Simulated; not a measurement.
**Sr3B2: one candidate of a structure search**

Aim: relax a trial structure of Sr3B2 and see where it ends.

Method: DFT PBE, scalar-relativistic, plane waves, PAW.

2 further runs of the same task are left out: 1 that didn't finish, 1 set aside as unsound or not needed.

### 1 The system as given

The structure is hexagonal, space group P6/mmm (No. 191). The conventional cell has a = 5.403 Å, b = 5.403 Å, c = 4.525 Å, α = 90.00°, β = 90.00°, γ = 120.00°. Around Sr (site symmetry -6m2) lie 2 B at 2.26 Å. Sr (site symmetry 6/mmm) has 6 B at 3.12 Å as nearest neighbours. 

Structure file:

```cif
data_structure
_symmetry_space_group_name_H-M 'P6/mmm'
_symmetry_Int_Tables_number 191
_cell_length_a 5.4026
_cell_length_b 5.4026
_cell_length_c 4.5246
_cell_angle_alpha 90.000
_cell_angle_beta 90.000
_cell_angle_gamma 120.000
_cell_volume 114.37
loop_
_atom_site_label
_atom_site_type_symbol
_atom_site_symmetry_multiplicity
_atom_site_Wyckoff_symbol
_atom_site_fract_x
_atom_site_fract_y
_atom_site_fract_z
_atom_site_occupancy
Sr1 Sr 2 c 0.33333 0.66667 0.00000 1
Sr2 Sr 1 b 0.00000 0.00000 0.50000 1
B1 B 2 d 0.33333 0.66667 0.50000 1
```

The cell is invented: random cell by space group and Wyckoff sites (P6/mmm, No. 191). The dimensions are guesses.

### 2 Probe: one point on a coarse mesh

Input file input.yaml:

```yaml
crystal:
  lattice:
    - [5.4025934, 0.0, 0.0]
    - [-2.7012967, 4.67878313, 0.0]
    - [0.0, 0.0, 4.52459951]
  atoms:
    - { symbol: Sr, position: [0.33333333, 0.66666667, 0.0] }
    - { symbol: Sr, position: [0.66666667, 0.33333333, 0.0] }
    - { symbol: Sr, position: [0.0, 0.0, 0.5] }
    - { symbol: B, position: [0.33333333, 0.66666667, 0.5] }
    - { symbol: B, position: [0.66666667, 0.33333333, 0.5] }
basis:
  ecutwfc: 420
kpoints:
  mp_grid: { grid: [6, 6, 4] }
hamiltonian:
  xc: pbe
scf:
  occupations: { method: gaussian, width: 0.1 }
  lower_state_search: "off"
output:
  forces: true
  stress: true
  eigenvalues: true
```

The run is started by

```sh
> dft run input.yaml --threads 1 --pin off --max-ram 2048MiB --backend cpu --events-out ev --progress --plain --runs-dir out
```

Output, cut to the lines that bear on the results:

```text
[...]
SCF converged after 7 iterations
Free energy (F): -10935.979319 eV
[...]
E sigma→0 (E₀):  -10935.972935 eV
Entropy (-TS):   -0.012770 eV (-2.554 meV/atom)
Fermi energy:    8.953954 eV
[...]
--- Forces (eV/Å), atoms counted from 1 ---
  atom   1  Sr     0.00000000    -0.00000000     0.00000000
  atom   2  Sr     0.00000000     0.00000000     0.00000000
  atom   3  Sr     0.00000000     0.00000000     0.00000000
  atom   4  B      0.00000000     0.00000000     0.00000000
  atom   5  B      0.00000000    -0.00000000     0.00000000
[...]
--- Stress (GPa, compression-positive) ---
        4.645067      -0.000000       0.000000
       -0.000000       4.645067       0.000000
        0.000000       0.000000      35.322806
  P = ⅓ Tr σ = 14.8710 GPa (148.710 kbar)
--- Band table (eV; the first three rows and the last of 21) ---
  k-point 0: bands = ["-26.5856", "-26.2790", "-26.1971", "-9.2168", "-9.2168", "-9.0250", "-8.6386", "-8.4061", "-8.4061", "-8.2448", "-8.0322", "-8.0322", "1.4726", "4.1722", "6.9779", "7.4183", "7.4183", "9.6409", "9.6409", "10.9587", "11.0138", "11.0138", "11.6268"]
[...]
```

Wall time 2.9 s (1 thread of Arm Neoverse V2, shared host); peak memory 0.35 GiB.

From the probe: pressure 14.9 GPa, largest force 0.00 eV/Å, gap on this mesh none (metal). A guess like this is first relaxed loosely on the coarse mesh.

### 3 Coarse relaxation

Changes to input.yaml since step 2:

```diff
@@ -24 +24,6 @@
   eigenvalues: true
+relax:
+  adjacent_minimum: "off"
+  f_tol: 0.04
+  max_steps: 70
+  cell: { stress_tol: 0.4 }
```

The run is started by

```sh
> dft run input.yaml --threads 1 --pin off --max-ram 2048MiB --backend cpu --events-out ev --progress --plain --runs-dir out
```

Output:

```text
Warning: RAYON_NUM_THREADS=1 ignored (pool sized by the plan → 1); use --threads N
Engine: dft, aarch64-unknown-linux-gnu
Pseudopotentials: kind: paw
Pseudopotential: Sr, paw, valence charge 10, recommended cutoff 420 eV (normal), Sr.paw
Pseudopotential: B, paw, valence charge 3, recommended cutoff 420 eV (normal), B.paw
Functional definition: PBE
  parameter kappa = 0.804
  parameter beta = 0.06672455060314922
  exchange = pbe_x(kappa = kappa, mu = beta*pi^2/3)
  correlation = pbe_c(beta = beta)
Crystal: 5 atoms, lattice volume = 114.371 Å³
Basis set: ecut = 420 eV, 2217 PW (Γ), exchange–correlation on 80×80×64 points (8 copies of the dense FFT grid, shifted against one another)
Bands: 23, of which v1, the nominal top of the filled ones, is band 18 counted from 1 (17 counted from 0)
Symmetry: 24 space group operations
Space group: P6/mmm (ITA 191), of the structure as read, at distance tolerance 4.9e-5 Å
k-points: 21 of 144
Non-local potential: Sr, projectors of the file, l = 0: 3, l = 1: 2, l = 2: 2
Non-local potential: B, projectors of the file, l = 0: 2, l = 1: 2, l = 2: 1
PAW form: soft (Blöchl's): semilocal exchange-correlation on the pseudo side does not see the compensation charge
PAW one-centre angular grid: Sr, 110 points (default); XC on 64 Gauss nodes
PAW one-centre angular grid: B, 110 points (default); XC on 64 Gauss nodes
Initial density: superposition of atomic densities (neutral atoms: chi_scale 0, normalization atom), corrected by the library's trained network
Initial wavefunctions: pseudopotential atomic-orbital guess
Functional: x = pbe(κ = 0.804, μ = 0.2195149727645171), c = pbe(β = 0.06672455060314922)
SCF iter   1: F=—  HF=-10935.984846 eV  |F-HF|=—  |Δ(HF+E_count)|=         —  Δρ=4.46e-3  dr2=3.01e-2  ethr=1.77e-3  ⟨swp⟩=10.0  Hψ=3113  notcnv=0
preconditioner: auto → Resta (q_TF=auto, 2.250 Å⁻¹)  ε∞=3.3  [insulator: Δε(μ)=0.107 eV  Ē_g=12.623 eV  σ=0.100 eV  W_gap=0.54  n_scr=20 (ndim 8)  ℏωp=19.0 eV  f_vac=0.000  D(μ)=2.33/eV (n_scr^D=8)  ε∞_Penn≈3.3]
SCF iter   2: F=—  HF=-10935.979759 eV  |F-HF|=—  |Δ(HF+E_count)|=   5.09e-3  Δρ=2.11e-3  dr2=4.84e-3  ethr=8.37e-5  ⟨swp⟩=2.0  Hψ=838  notcnv=0  defer=2
preconditioner: auto → Kerker (q_TF=auto, 2.250 Å⁻¹)  [metal: Δε(μ)=0.089 eV  Ē_g=12.615 eV  σ=0.100 eV  W_gap=0.46  n_scr=20 (ndim 8)  ℏωp=19.0 eV  f_vac=0.000  D(μ)=2.52/eV (n_scr^D=20)]
SCF iter   3: F=—  HF=-10935.979354 eV  |F-HF|=—  |Δ(HF+E_count)|=   4.06e-4  Δρ=5.76e-4  dr2=6.20e-4  ethr=1.35e-5  ⟨swp⟩=2.3  Hψ=669  notcnv=0  defer=2
SCF iter   4: F=—  HF=-10935.979336 eV  |F-HF|=—  |Δ(HF+E_count)|=   1.78e-5  Δρ=1.39e-4  dr2=2.73e-5  ethr=1.72e-6  ⟨swp⟩=2.9  Hψ=863  notcnv=0  defer=2
SCF iter   5: F=—  HF=-10935.979320 eV  |F-HF|=—  |Δ(HF+E_count)|=   1.59e-5  Δρ=3.23e-5  dr2=2.42e-6  ethr=7.57e-8  ⟨swp⟩=2.3  Hψ=655  notcnv=0  defer=2
SCF iter   6: F=—  HF=-10935.979319 eV  |F-HF|=—  |Δ(HF+E_count)|=   4.07e-7  Δρ=1.06e-5  dr2=1.38e-7  ethr=6.73e-9  ⟨swp⟩=2.0  Hψ=560  notcnv=0  defer=2
SCF iter   7: F=-10935.979319 eV  HF=-10935.979319 eV  |F-HF|=1.87e-9  |Δ(HF+E_count)|=   2.21e-8  Δρ=1.84e-6  dr2=6.05e-9  ethr=2.78e-10  ⟨swp⟩=8.5  Hψ=2426  notcnv=0
SCF 1 converged in 7 iterations: F = -10935.979319 eV  dr2 = 6.05e-9
relax step   1: F+E_penalty+E_count = -10935.97931947 eV  Δ(F+E_penalty+E_count) = +0.000e0 eV  max|allowed force component| = 3.701e-16 eV/Å  Δτ_max = 0.0000 Å  P = +14.871 GPa  Ω = 114.371 Å³  (7 SCF iters, dr2 threshold 1.00e-7 eV, accepted)
Crystal: 5 atoms, lattice volume = 121.847 Å³
Basis set: ecut = 420 eV, 2385 PW (Γ), exchange–correlation on 80×80×64 points (8 copies of the dense FFT grid, shifted against one another)
Initial density: handed on by an earlier stage of this run
Initial wavefunctions: those handed on with the density
iter 1 solved again at ethr=7.17e-4 eV; its pass at ethr=3.10e-3 eV (dr2=2.58e-1 eV) is discarded
SCF iter   1: F=—  HF=-10937.125420 eV  |F-HF|=—  |Δ(HF+E_count)|=         —  Δρ=8.57e-3  dr2=2.59e-1  ethr=7.17e-4  ⟨swp⟩=1.0  Hψ=3068  notcnv=0
preconditioner: auto → Resta (q_TF=auto, 2.227 Å⁻¹)  ε∞=11.7  [insulator: Δε(μ)=0.141 eV  Ē_g=3.568 eV  σ=0.100 eV  W_gap=0.57  n_scr=20 (ndim 8)  ℏωp=11.7 eV  f_vac=0.000  D(μ)=2.41/eV (n_scr^D=20)  ε∞_Penn≈11.7]
SCF iter   2: F=—  HF=-10937.079328 eV  |F-HF|=—  |Δ(HF+E_count)|=   4.61e-2  Δρ=3.71e-3  dr2=5.16e-2  ethr=7.17e-4  ⟨swp⟩=2.3  Hψ=612  notcnv=0
preconditioner: auto → Kerker (q_TF=auto, 2.227 Å⁻¹)  [metal: Δε(μ)=0.142 eV  Ē_g=12.648 eV  σ=0.100 eV  W_gap=0.49  n_scr=20 (ndim 8)  ℏωp=18.4 eV  f_vac=0.000  D(μ)=1.98/eV (n_scr^D=8)]
SCF iter   3: F=—  HF=-10937.067771 eV  |F-HF|=—  |Δ(HF+E_count)|=   1.16e-2  Δρ=4.84e-4  dr2=5.88e-4  ethr=1.43e-4  ⟨swp⟩=2.0  Hψ=624  notcnv=0
SCF iter   4: F=—  HF=-10937.067777 eV  |F-HF|=—  |Δ(HF+E_count)|=   6.36e-6  Δρ=1.43e-4  dr2=2.97e-5  ethr=1.63e-6  ⟨swp⟩=2.7  Hψ=861  notcnv=0
SCF iter   5: F=—  HF=-10937.067764 eV  |F-HF|=—  |Δ(HF+E_count)|=   1.32e-5  Δρ=3.21e-5  dr2=2.85e-6  ethr=8.24e-8  ⟨swp⟩=2.1  Hψ=817  notcnv=0
SCF iter   6: F=-10937.067763 eV  HF=-10937.067763 eV  |F-HF|=5.99e-8  |Δ(HF+E_count)|=   3.98e-7  Δρ=8.32e-6  dr2=1.61e-7  ethr=1.39e-9  ⟨swp⟩=8.7  Hψ=2433  notcnv=0
SCF 2 converged in 6 iterations: F = -10937.067763 eV  dr2 = 1.61e-7
relax step   2: F+E_penalty+E_count = -10937.06776334 eV  Δ(F+E_penalty+E_count) = -1.088e0 eV  max|allowed force component| = 2.961e-16 eV/Å  Δτ_max = 0.0000 Å  P = +9.947 GPa  Ω = 121.847 Å³  energy of the carried Pulay correction = -1.466e-3 eV  (6 SCF iters, dr2 threshold 5.00e-7 eV, accepted)
Crystal: 5 atoms, lattice volume = 128.616 Å³
Basis set: ecut = 420 eV, 2507 PW (Γ), exchange–correlation on 80×80×64 points (8 copies of the dense FFT grid, shifted against one another)
iter 1 solved again at ethr=3.64e-4 eV; its pass at ethr=3.10e-3 eV (dr2=1.31e-1 eV) is discarded
SCF iter   1: F=—  HF=-10937.801745 eV  |F-HF|=—  |Δ(HF+E_count)|=         —  Δρ=6.00e-3  dr2=1.31e-1  ethr=3.64e-4  ⟨swp⟩=1.0  Hψ=3038  notcnv=0
preconditioner: auto → Kerker (q_TF=auto, 2.207 Å⁻¹)  [metal: Δε(μ)=0.048 eV  Ē_g=3.527 eV  σ=0.100 eV  W_gap=0.26  n_scr=20 (ndim 8)  ℏωp=11.3 eV  f_vac=0.000  D(μ)=2.22/eV (n_scr^D=8)]
SCF iter   2: F=—  HF=-10937.780037 eV  |F-HF|=—  |Δ(HF+E_count)|=   2.17e-2  Δρ=2.86e-3  dr2=3.37e-2  ethr=3.64e-4  ⟨swp⟩=1.6  Hψ=505  notcnv=0
SCF iter   3: F=—  HF=-10937.772468 eV  |F-HF|=—  |Δ(HF+E_count)|=   7.57e-3  Δρ=4.29e-4  dr2=7.20e-4  ethr=9.35e-5  ⟨swp⟩=2.0  Hψ=612  notcnv=0
SCF iter   4: F=—  HF=-10937.772344 eV  |F-HF|=—  |Δ(HF+E_count)|=   1.24e-4  Δρ=1.30e-4  dr2=2.93e-5  ethr=2.00e-6  ⟨swp⟩=2.6  Hψ=785  notcnv=0  defer=1
SCF iter   5: F=—  HF=-10937.772370 eV  |F-HF|=—  |Δ(HF+E_count)|=   2.54e-5  Δρ=2.92e-5  dr2=2.01e-6  ethr=8.15e-8  ⟨swp⟩=2.0  Hψ=682  notcnv=0  defer=1
SCF iter   6: F=-10937.772369 eV  HF=-10937.772369 eV  |F-HF|=7.63e-8  |Δ(HF+E_count)|=   2.53e-7  Δρ=8.01e-6  dr2=1.76e-7  ethr=1.39e-9  ⟨swp⟩=7.7  Hψ=2405  notcnv=0
SCF 3 converged in 6 iterations: F = -10937.772369 eV  dr2 = 1.76e-7
relax step   3: F+E_penalty+E_count = -10937.77236921 eV  Δ(F+E_penalty+E_count) = -7.046e-1 eV  max|allowed force component| = 3.997e-16 eV/Å  Δτ_max = 0.0000 Å  P = +5.944 GPa  Ω = 128.616 Å³  energy of the carried Pulay correction = -2.708e-3 eV  (6 SCF iters, dr2 threshold 5.00e-7 eV, accepted)
[... 11 lines left out ...]
relax step   4: F+E_penalty+E_count = -10938.16448113 eV  Δ(F+E_penalty+E_count) = -3.921e-1 eV  max|allowed force component| = 3.016e-16 eV/Å  Δτ_max = 0.0000 Å  P = +2.937 GPa  Ω = 136.185 Å³  energy of the carried Pulay correction = -4.020e-3 eV  (6 SCF iters, dr2 threshold 5.00e-7 eV, accepted)
[... 11 lines left out ...]
relax step   5: F+E_penalty+E_count = -10938.36702370 eV  Δ(F+E_penalty+E_count) = -2.025e-1 eV  max|allowed force component| = 3.719e-16 eV/Å  Δτ_max = 0.0000 Å  P = +0.718 GPa  Ω = 142.291 Å³  energy of the carried Pulay correction = -5.011e-3 eV  (6 SCF iters, dr2 threshold 5.00e-7 eV, accepted)
[... 12 lines left out ...]
relax step   6: F+E_penalty+E_count = -10938.40856626 eV  Δ(F+E_penalty+E_count) = -4.154e-2 eV  max|allowed force component| = 2.961e-16 eV/Å  Δτ_max = 0.0000 Å  P = -0.392 GPa  Ω = 143.639 Å³  energy of the carried Pulay correction = -5.195e-3 eV  (6 SCF iters, dr2 threshold 5.00e-7 eV, accepted)
[... 13 lines left out ...]
relax step   7: F+E_penalty+E_count = -10938.41157677 eV  Δ(F+E_penalty+E_count) = -3.011e-3 eV  max|allowed force component| = 2.961e-16 eV/Å  Δτ_max = 0.0000 Å  P = -0.052 GPa  Ω = 141.669 Å³  energy of the carried Pulay correction = -4.873e-3 eV  (6 SCF iters, dr2 threshold 5.00e-7 eV, accepted)
[... 12 lines left out ...]
relax step   8: F+E_penalty+E_count = -10938.44151781 eV  Δ(F+E_penalty+E_count) = -2.994e-2 eV  max|allowed force component| = 3.257e-16 eV/Å  Δτ_max = 0.0000 Å  P = +0.122 GPa  Ω = 141.669 Å³  stress off target by 4.28e-1 GPa  SCF on the basis re-selected at this cell (its energy is not comparable with the rows above)  (6 SCF iters)
[... 13 lines left out ...]
relax step   9: F+E_penalty+E_count = -10938.44220128 eV  Δ(F+E_penalty+E_count) = -6.835e-4 eV  max|allowed force component| = 2.961e-16 eV/Å  Δτ_max = 0.0000 Å  P = -0.006 GPa  Ω = 141.625 Å³  energy of the carried Pulay correction = +6.338e-7 eV  (6 SCF iters, dr2 threshold 4.59e-7 eV, accepted)
iter 1 solved again at ethr=4.90e-7 eV; its pass at ethr=3.10e-3 eV (dr2=1.76e-4 eV) is discarded
SCF iter   1: F=—  HF=-10938.442211 eV  |F-HF|=—  |Δ(HF+E_count)|=         —  Δρ=4.97e-6  dr2=9.38e-9  ethr=4.90e-7  ⟨swp⟩=4.0  Hψ=4485  notcnv=0
eigensolver tolerance schedule: the retry pair's looser diagonalisation over-reported the residual by 18821.90 of it (diagonalisation noise at an unbounded share of the residual, at the tolerance the schedule requests for it); recorded, not acted on — ethr = c·dr2/N_el stays at c = 1.0e-1
preconditioner: auto → Kerker (q_TF=auto, 2.171 Å⁻¹)  [metal: Δε(μ)=0.036 eV  Ē_g=3.536 eV  σ=0.100 eV  W_gap=0.20  n_scr=20 (ndim 8)  ℏωp=10.8 eV  f_vac=0.000  D(μ)=2.11/eV (n_scr^D=8)]
SCF iter   2: F=—  HF=-10938.442194 eV  |F-HF|=—  |Δ(HF+E_count)|=   1.69e-5  Δρ=2.38e-6  dr2=2.35e-9  ethr=2.60e-11  ⟨swp⟩=4.0  Hψ=1379  notcnv=0
iter 3 did not close the SCF: its close was put off for the readings that it lacked (scf_convergence_deferred on its scf_iter line)
SCF iter   3: F=-10938.442194 eV  HF=-10938.442194 eV  |F-HF|=2.59e-9  |Δ(HF+E_count)|=   9.51e-9  Δρ=1.18e-6  dr2=6.99e-10  ethr=6.51e-12  ⟨swp⟩=2.0  Hψ=605  notcnv=0
iter 4 did not close the SCF: its close was put off for the readings that it lacked (scf_convergence_deferred on its scf_iter line)
SCF iter   4: F=-10938.442194 eV  HF=-10938.442194 eV  |F-HF|=2.18e-11  |Δ(HF+E_count)|=   2.88e-9  Δρ=1.35e-7  dr2=5.02e-11  ethr=1.94e-12  ⟨swp⟩=2.0  Hψ=624  notcnv=0
iter 5 did not close the SCF: its close was put off for the readings that it lacked (scf_convergence_deferred on its scf_iter line)
SCF iter   5: F=-10938.442194 eV  HF=-10938.442194 eV  |F-HF|=0.00e0  |Δ(HF+E_count)|=  9.09e-12  Δρ=4.30e-8  dr2=2.97e-12  ethr=1.00e-12  ⟨swp⟩=1.0  Hψ=483  notcnv=0
iter 6 did not close the SCF: its close was put off for the readings that it lacked (scf_convergence_deferred on its scf_iter line)
SCF iter   6: F=-10938.442194 eV  HF=-10938.442194 eV  |F-HF|=1.82e-12  |Δ(HF+E_count)|=    0.00e0  Δρ=1.36e-8  dr2=4.15e-13  ethr=1.00e-12  ⟨swp⟩=1.0  Hψ=483  notcnv=0
SCF iter   7: F=-10938.442194 eV  HF=-10938.442194 eV  |F-HF|=3.64e-12  |Δ(HF+E_count)|=  1.82e-12  Δρ=4.66e-9  dr2=3.46e-14  ethr=1.00e-12  ⟨swp⟩=2.3  Hψ=1209  notcnv=0
SCF 10 converged in 7 iterations: F = -10938.442194 eV  dr2 = 3.46e-14
relax step  10: F+E_penalty+E_count = -10938.44219419 eV  Δ(F+E_penalty+E_count) = +7.096e-6 eV  max|allowed force component| = 1.480e-16 eV/Å  Δτ_max = 0.0000 Å  P = -0.005 GPa  Ω = 141.625 Å³  stress off target by 1.01e-1 GPa  SCF on the basis re-selected at this cell (its energy is not comparable with the rows above)  (7 SCF iters)
basis re-selected at this cell: Δ(F+E_penalty+E_count) = +7.096e-6 eV, ΔP = +0.000 GPa vs the last step (what re-selecting the basis moved, of the pressure what is left beyond the Pulay correction that the steps carried, after the strain that the cell walked since its last selection, with what the two solves' SCF thresholds leave and, on support functions, any second-order correction that the steps lacked; it is no measure of the basis error at this ecutwfc). This SCF's stress stands 1.01e-1 GPa from its target on what of the cell is left free (relax.cell.stress_tol is 4.00e-1 GPa) and its largest allowed force component is 1.48e-16 eV/Å (relax.f_tol is 4.00e-2 eV/Å): within both
SCF converged after 7 iterations
Free energy (F): -10938.442194 eV
Harris-Foulkes:  -10938.442194 eV  (|F-HF|=3.64e-12)
Internal energy: -10938.431669 eV  (E = F + TS)
E sigma→0 (E₀):  -10938.436932 eV
Entropy (-TS):   -0.010525 eV (-2.105 meV/atom)
Fermi energy:    6.691705 eV
--- Per-component energies (eV) ---
  E_band       = -322.067215
  E_kinetic    = 810.433900
  E_local      = -2122.253766  (includes V_loc(G=0)·N_el)
  E_nonlocal   = 634.767648
  E_hartree    = 516.554605
  E_xc         = -575.996860
  E_vxc        = -551.670691  (∫ρ·V_xc dr)
  E_paw        = -8240.561346  (= ΣΔE_a)
  E_vpaw       = -126.453512  (= ΣTr[D̂ρ^β])
  E_aug_tail   = -0.000006  (compensation charges beyond the density's cutoff)
  E_ewald      = -1961.375844
  E_smearing   = -0.010525  (= −TS)
  E_closure    = 0.000000  (closes the sum)
  Σ components = -10938.442194   (vs F -10938.442194, Δ=0.00e0)
--- Forces (eV/Å), atoms counted from 1 ---
  atom   1  Sr    -0.00000000    -0.00000000     0.00000000
  atom   2  Sr     0.00000000     0.00000000     0.00000000
  atom   3  Sr     0.00000000     0.00000000     0.00000000
  atom   4  B      0.00000000     0.00000000     0.00000000
  atom   5  B      0.00000000    -0.00000000     0.00000000
  max |Σ_I F_I| component: 1.30e-16 eV/Å
--- Stress (GPa, compression-positive) ---
        0.042332      -0.000000       0.000000
       -0.000000       0.042332       0.000000
        0.000000       0.000000      -0.101154
  P = ⅓ Tr σ = -0.0055 GPa (-0.055 kbar)
--- Band table (eV; the first three rows and the last of 21) ---
  k-point 0: bands = ["-29.4138", "-29.1184", "-28.4652", "-12.0125", "-12.0125", "-11.2777", "-11.0076", "-11.0076", "-10.9301", "-10.5196", "-10.4578", "-10.4578", "-0.1723", "2.8463", "4.9663", "5.5683", "5.5683", "6.3530", "7.8035", "7.8035", "8.5343", "8.5343", "8.6889"]
  k-point 1: bands = ["-29.4137", "-29.1184", "-28.4652", "-12.0119", "-12.0119", "-11.2777", "-11.0041", "-11.0041", "-10.9335", "-10.5324", "-10.4613", "-10.4613", "0.0884", "3.0950", "4.5810", "5.3193", "5.3193", "6.2001", "7.7731", "7.7985", "7.7985", "8.5675", "8.5675"]
  k-point 2: bands = ["-29.4136", "-29.1184", "-28.4653", "-12.0114", "-12.0114", "-11.2777", "-11.0007", "-11.0007", "-10.9369", "-10.5452", "-10.4648", "-10.4648", "0.4107", "3.4085", "3.9982", "5.1219", "5.1219", "6.3457", "6.9676", "7.8219", "7.8219", "8.1997", "8.1997"]
  k-point 20: bands = ["-29.2684", "-29.2684", "-28.4648", "-12.1619", "-11.5149", "-11.5149", "-11.1223", "-11.1223", "-10.8287", "-10.5351", "-10.4674", "-10.4674", "1.6640", "1.6640", "4.3794", "5.3719", "5.3719", "6.2194", "7.2412", "7.2412", "8.2940", "8.2940", "9.1032"]
--- Relaxed structure (8 steps of the walk, 8 accepted, 2 SCFs on fresh bases) ---
  F+E_penalty+E_count = -10938.44219419 eV   max|allowed force component| = 1.480e-16 eV/Å   (the final SCF, on the basis selected at the relaxed cell)
  cell:  # Å, volume = 141.6250 Å³
    - [5.401590546131944, -1.0539218792902484e-33, 0.0]
    - [-2.700795273065972, 4.677914633792124, 0.0]
    - [0.0, 0.0, 5.6048766197403985]
  atoms:
    - { symbol: Sr, position: [0.3333333333333333, 0.6666666666666666, 0.0] }
    - { symbol: Sr, position: [0.6666666666666666, 0.3333333333333333, 0.0] }
    - { symbol: Sr, position: [-1.0393579107124379e-34, 5.711373499015348e-35, 0.5] }
    - { symbol: B, position: [0.3333333333333333, 0.6666666666666666, 0.5] }
    - { symbol: B, position: [0.6666666666666666, 0.3333333333333333, 0.5] }
```

Wall time 31 s (1 thread of Arm Neoverse V2, shared host); peak memory 0.38 GiB.

The steps of the relaxation:

```csv
step,E - E(step 1) (eV/cell),largest force component (eV/Å),pressure (GPa),volume (Å³)
1,0.0000,0.0000,14.87,114.37
2,-1.0884,0.0000,9.95,121.85
3,-1.7931,0.0000,5.94,128.62
4,-2.1852,0.0000,2.94,136.18
5,-2.3877,0.0000,0.72,142.29
6,-2.4292,0.0000,-0.39,143.64
7,-2.4323,0.0000,-0.05,141.67
8,-2.4622,0.0000,0.12,141.67
9,-2.4629,0.0000,-0.01,141.63
10,-2.4629,0.0000,-0.01,141.63
```

Step 1 is the start. Steps 8, 10 each repeat the geometry before them on a plane-wave basis chosen anew, so the energy can jump there without any move.

|  | before | after | change |
| --- | --- | --- | --- |
| a (Å) | 5.403 | 5.402 | 0.0 % |
| b (Å) | 5.403 | 5.402 | 0.0 % |
| c (Å) | 4.525 | 5.605 | +23.9 % |
| volume (Å³/atom) | 22.87 | 28.33 | +23.8 % |
| shortest distance (Å) | 2.262 | 2.802 | +23.9 % |
| space group (0.01 Å) | P6/mmm | P6/mmm | same |

The run keeps the 24 symmetry operations of the start, so it could not have lowered the symmetry.

(Part 1 of 3 ends here.)
